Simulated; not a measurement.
# Rb3Pd: a trial structure relaxed, part 3 of 3

Aim: relax Rb3Pd from this start, anti-BiF3 (D0_3) type (Fm-3m, No. 225), and see where it ends.

DFT PBE, scalar-relativistic, plane waves, PAW.

## (4) Changed: pseudopotentials.kind nc, pseudopotentials.accuracy standard, ecutwfc left out

File input.yaml:

```yaml
crystal:
  lattice:
    - [0.0, 4.5028039341, 4.5028039341]
    - [4.5028039341, 0.0, 4.5028039341]
    - [4.5028039341, 4.5028039341, 0.0]
  atoms:
    - { symbol: Rb, position: [0.5, 0.5, 0.5] }
    - { symbol: Rb, position: [0.25, 0.25, 0.25] }
    - { symbol: Rb, position: [0.75, 0.75, 0.75] }
    - { symbol: Pd, position: [0.0, 0.0, 0.0] }
kpoints:
  mp_grid: { grid: [8, 8, 8] }
hamiltonian:
  xc: pbe
  pseudopotentials: { kind: nc, accuracy: standard }
scf:
  occupations: { method: gaussian, width: 0.1 }
output:
  forces: true
  eigenvalues: true
  stress: true
```

Launch:

```bash
> dft run input.yaml --threads 1 --pin off --max-ram 2560MiB --backend cpu --events-out ev --progress --plain --runs-dir out
```

The log of the run, cut to the lines that bear on the results:

```text
Warning: RAYON_NUM_THREADS=1 ignored (pool sized by the plan → 1); use --threads N
[...]
Pseudopotentials: kind: nc
Pseudopotential: Rb, nc, valence charge 9, recommended cutoff 630 eV (normal), Rb.nc.paw (PseudoDojo's, or run here from an input of PseudoDojo's; its table is named by hamiltonian.pseudopotentials.accuracy)
[...]
  atom   1  Rb     0.00000000    -0.00000000     0.00000000
  atom   2  Rb     0.00000000    -0.00000000     0.00000000
  atom   3  Rb     0.00000000     0.00000000     0.00000000
  atom   4  Pd    -0.00000000     0.00000000    -0.00000000
[...]
--- Stress (GPa, compression-positive) ---
       -0.015891       0.000000      -0.000000
       -0.000000      -0.015891       0.000000
       -0.000000       0.000000      -0.015891
  P = ⅓ Tr σ = -0.0159 GPa (-0.159 kbar)
--- Band table (eV; the first three rows and the last of 29) ---
[... band rows left out ...]
[...]
```

Wall time 33 s (1 thread of Intel Xeon 6975P-C (Granite Rapids), shared host); peak memory 0.89 GiB.

| run | ending | energy change | pressure (GPa) | gap (eV) | force (eV/Å) | cycles | time |
| --- | --- | --- | --- | --- | --- | --- | --- |
| step 3 | converged | - | 0.0 | 0.00 | 0.00 | - | 43 s |
| variant | converged | not comparable | 0.0 | 0.00 | 0.00 | 12 | 33 s |

Total energies don't compare across a change of potentials; pressure, gap, moments and forces, where computed, barely move.

## (5) Relaxation repeated

File input.yaml:

```yaml
crystal:
  lattice:
    - [0.0, 4.5028039341, 4.5028039341]
    - [4.5028039341, 0.0, 4.5028039341]
    - [4.5028039341, 4.5028039341, 0.0]
  atoms:
    - { symbol: Rb, position: [0.5, 0.5, 0.5] }
    - { symbol: Rb, position: [0.25, 0.25, 0.25] }
    - { symbol: Rb, position: [0.75, 0.75, 0.75] }
    - { symbol: Pd, position: [0.0, 0.0, 0.0] }
basis:
  ecutwfc: 420
kpoints:
  mp_grid: { grid: [10, 10, 10] }
hamiltonian:
  xc: pbe
scf:
  occupations: { method: gaussian, width: 0.1 }
output:
  forces: true
  stress: true
  eigenvalues: true
relax:
  adjacent_minimum: "off"
  f_tol: 0.01
  max_steps: 80
  cell: { stress_tol: 0.05 }
```

Launch:

```bash
> dft run input.yaml --threads 1 --pin off --max-ram 2560MiB --backend cpu --events-out ev --progress --plain --runs-dir out
```

The log of the run, cut to the lines that bear on the results:

```text
Warning: RAYON_NUM_THREADS=1 ignored (pool sized by the plan → 1); use --threads N
[...]
Pseudopotentials: kind: paw
Pseudopotential: Rb, paw, valence charge 9, recommended cutoff 420 eV (normal), Rb.paw
Pseudopotential: Pd, paw, valence charge 18, recommended cutoff 420 eV (normal), Pd.paw
Functional definition: PBE
[...]
Crystal: 4 atoms, lattice volume = 182.591 Å³
[...]
  F+E_penalty+E_count = -16773.96721802 eV   max|allowed force component| = 4.626e-18 eV/Å   (the final SCF, on the basis selected at the relaxed cell)
  cell:  # Å, volume = 182.5909 Å³
    - [0.0, 4.5028039341, 4.5028039341]
    - [4.5028039341, 0.0, 4.5028039341]
    - [4.5028039341, 4.5028039341, 0.0]
  atoms:
    - { symbol: Rb, position: [0.5, 0.5, 0.5] }
    - { symbol: Rb, position: [0.25, 0.25, 0.25] }
    - { symbol: Rb, position: [0.75, 0.75, 0.75] }
    - { symbol: Pd, position: [0.0, 0.0, 0.0] }
```

Wall time 20 s (1 thread of Intel Xeon 6975P-C (Granite Rapids), shared host); peak memory 0.54 GiB.

The steps of the relaxation:

| step | energy from step 1 (eV/cell) | largest force component (eV/Å) | pressure (GPa) | volume (Å³) |
| --- | --- | --- | --- | --- |
| 1 | 0.0000 | 0.0000 | 0.00 | 182.59 |
| 2 | 0.0000 | 0.0000 | 0.00 | 182.59 |

Step 1 is the start. Step 2 repeats the geometry before it on a plane-wave basis chosen anew for that cell, so its energy need not be comparable with the rows above.

Lengths and angles in the start's conventional setting:

|  | before | after | change |
| --- | --- | --- | --- |
| a (Å) | 9.006 | 9.006 | 0.0 % |
| b (Å) | 9.006 | 9.006 | 0.0 % |
| c (Å) | 9.006 | 9.006 | 0.0 % |
| volume (Å³/atom) | 45.65 | 45.65 | 0.0 % |
| shortest distance (Å) | 3.900 | 3.900 | 0.0 % |
| space group (0.01 Å) | Fm-3m | Fm-3m | same |

Forces and stress were held to the start's 48 operations: a distortion of lower symmetry was not tested.

## (6) A run with other settings

Changes to input.yaml since step 5:

```diff
@@ -13,3 +13,3 @@
 kpoints:
-  mp_grid: { grid: [10, 10, 10] }
+  mp_grid: { grid: [1, 1, 1] }
 hamiltonian:
@@ -18,10 +18,6 @@
   occupations: { method: gaussian, width: 0.1 }
+  max_iter: 75
 output:
   forces: true
+  eigenvalues: true
   stress: true
-  eigenvalues: true
-relax:
-  adjacent_minimum: "off"
-  f_tol: 0.01
-  max_steps: 80
-  cell: { stress_tol: 0.05 }
```

Launch:

```bash
> dft run input.yaml --threads 1 --pin off --max-ram 2560MiB --backend cpu --events-out ev --progress --plain --runs-dir out
```

The log of the run, cut to the lines that bear on the results:

```text
Warning: RAYON_NUM_THREADS=1 ignored (pool sized by the plan → 1); use --threads N
[...]
Pseudopotentials: kind: paw
Pseudopotential: Rb, paw, valence charge 9, recommended cutoff 420 eV (normal), Rb.paw
Pseudopotential: Pd, paw, valence charge 18, recommended cutoff 420 eV (normal), Pd.paw
Functional definition: PBE
[...]
Crystal: 4 atoms, lattice volume = 182.591 Å³
[...]
--- Forces (eV/Å), atoms counted from 1 ---
  atom   1  Rb     0.00000000     0.00000000    -0.00000000
  atom   2  Rb     0.00000000     0.00000000     0.00000000
  atom   3  Rb     0.00000000     0.00000000    -0.00000000
  atom   4  Pd    -0.00000000     0.00000000     0.00000000
[...]
--- Stress (GPa, compression-positive) ---
       -1.687610      -0.000000       0.000000
        0.000000      -1.687610       0.000000
       -0.000000       0.000000      -1.687610
  P = ⅓ Tr σ = -1.6876 GPa (-16.876 kbar)
--- Band table (eV) ---
[... band rows left out ...]
```

It took 1.2 s on 1 thread of Intel Xeon 6975P-C (Granite Rapids), shared host; peak memory 0.35 GiB.

## (7) Checking the result

The run converged and reported no error. That alone doesn't make the input a sound one.

In the input, kpoints.mp_grid.grid is [1, 1, 1]. The zone is sampled at a single point, which suits only large cells or molecules.

The way back: set kpoints.mp_grid.grid to [10, 10, 10].

| run | ending | energy change | pressure (GPa) | gap (eV) | force (eV/Å) | cycles | time |
| --- | --- | --- | --- | --- | --- | --- | --- |
| step 5 | converged | 0 | 0.0 | 0.00 | 0.00 | - | 20 s |
| altered | converged | -148.5 meV/atom | -1.7 | 0.00 | 0.00 | 8 | 1.2 s |

Changing the k-point mesh moves the energy by -148.5 meV/atom, and the pressure goes from 0.0 to -1.7 GPa. Sampling errors of the energy have no fixed sign.

## (8) Results

This closing draws on all 3 parts. Changes of volume or cell count from the first structure of part 1.

Formation energies count from the elements, computed with the same settings in runs not shown here.

```
                          quantity                                                                      value
               cell (conventional)  a = 9.006 Å, b = 9.006 Å, c = 9.006 Å, α = 90.00°, β = 90.00°, γ = 90.00°
                       space group                                                            Fm-3m (No. 225)
                            volume                                                              45.65 Å³/atom
                   gap on the mesh                                                               none (metal)
formation energy from the elements                                                             +0.236 eV/atom
```

What this shows: The space group stayed Fm-3m, and from the first guess the volume went from 57.50 to 45.65 Å³/atom. The formation energy of +0.24 eV/atom is positive, so the elements lie lower than this structure; another structure of the compound can lie lower.
